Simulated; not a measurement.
# BH₂Cl₃O: a reaction over two bond lengths

Computed with an electronic-structure code. Level: RKS PBE0-D4/def2-SVP.

## (1) Reference: BH₂Cl₃O by itself

input.yaml

```yaml
crystal:
  periodic: [false, false, false]
  atoms:
    - { symbol: B, position_ang: [-0.179654, 0.497918, -0.417765] }
    - { symbol: O, position_ang: [0.364506, -0.085928, 1.13804] }
    - { symbol: Cl, position_ang: [0.704753, 1.944263, -0.872299] }
    - { symbol: Cl, position_ang: [-1.948459, 0.402993, -0.501315] }
    - { symbol: H, position_ang: [0.799046, -1.042004, 0.421327] }
    - { symbol: Cl, position_ang: [0.711288, -1.2681, -1.31607] }
    - { symbol: H, position_ang: [-0.451479, -0.449242, 1.547983] }
basis:
  gaussian: { orbitals: def2-SVP }
hamiltonian:
  xc: pbe0
  dispersion: d4
output:
  forces: true
relax:
  f_tol: 0.02
  max_steps: 120
  constraints:
    - { distance: [0, 5] }
    - { distance: [1, 4] }
    - { distance: [0, 1] }
    - { distance: [4, 5] }
  escape_saddle: false
```

Command:

```
$ dft run input.yaml --threads 1 --pin off --max-ram 2560MiB --backend cpu --events-out ev --progress --plain --runs-dir out
```

Q: Estimate wall time and peak memory on 1 thread of Arm Neoverse V2, shared host.

About 16 s, with a peak of 0.2 GiB.
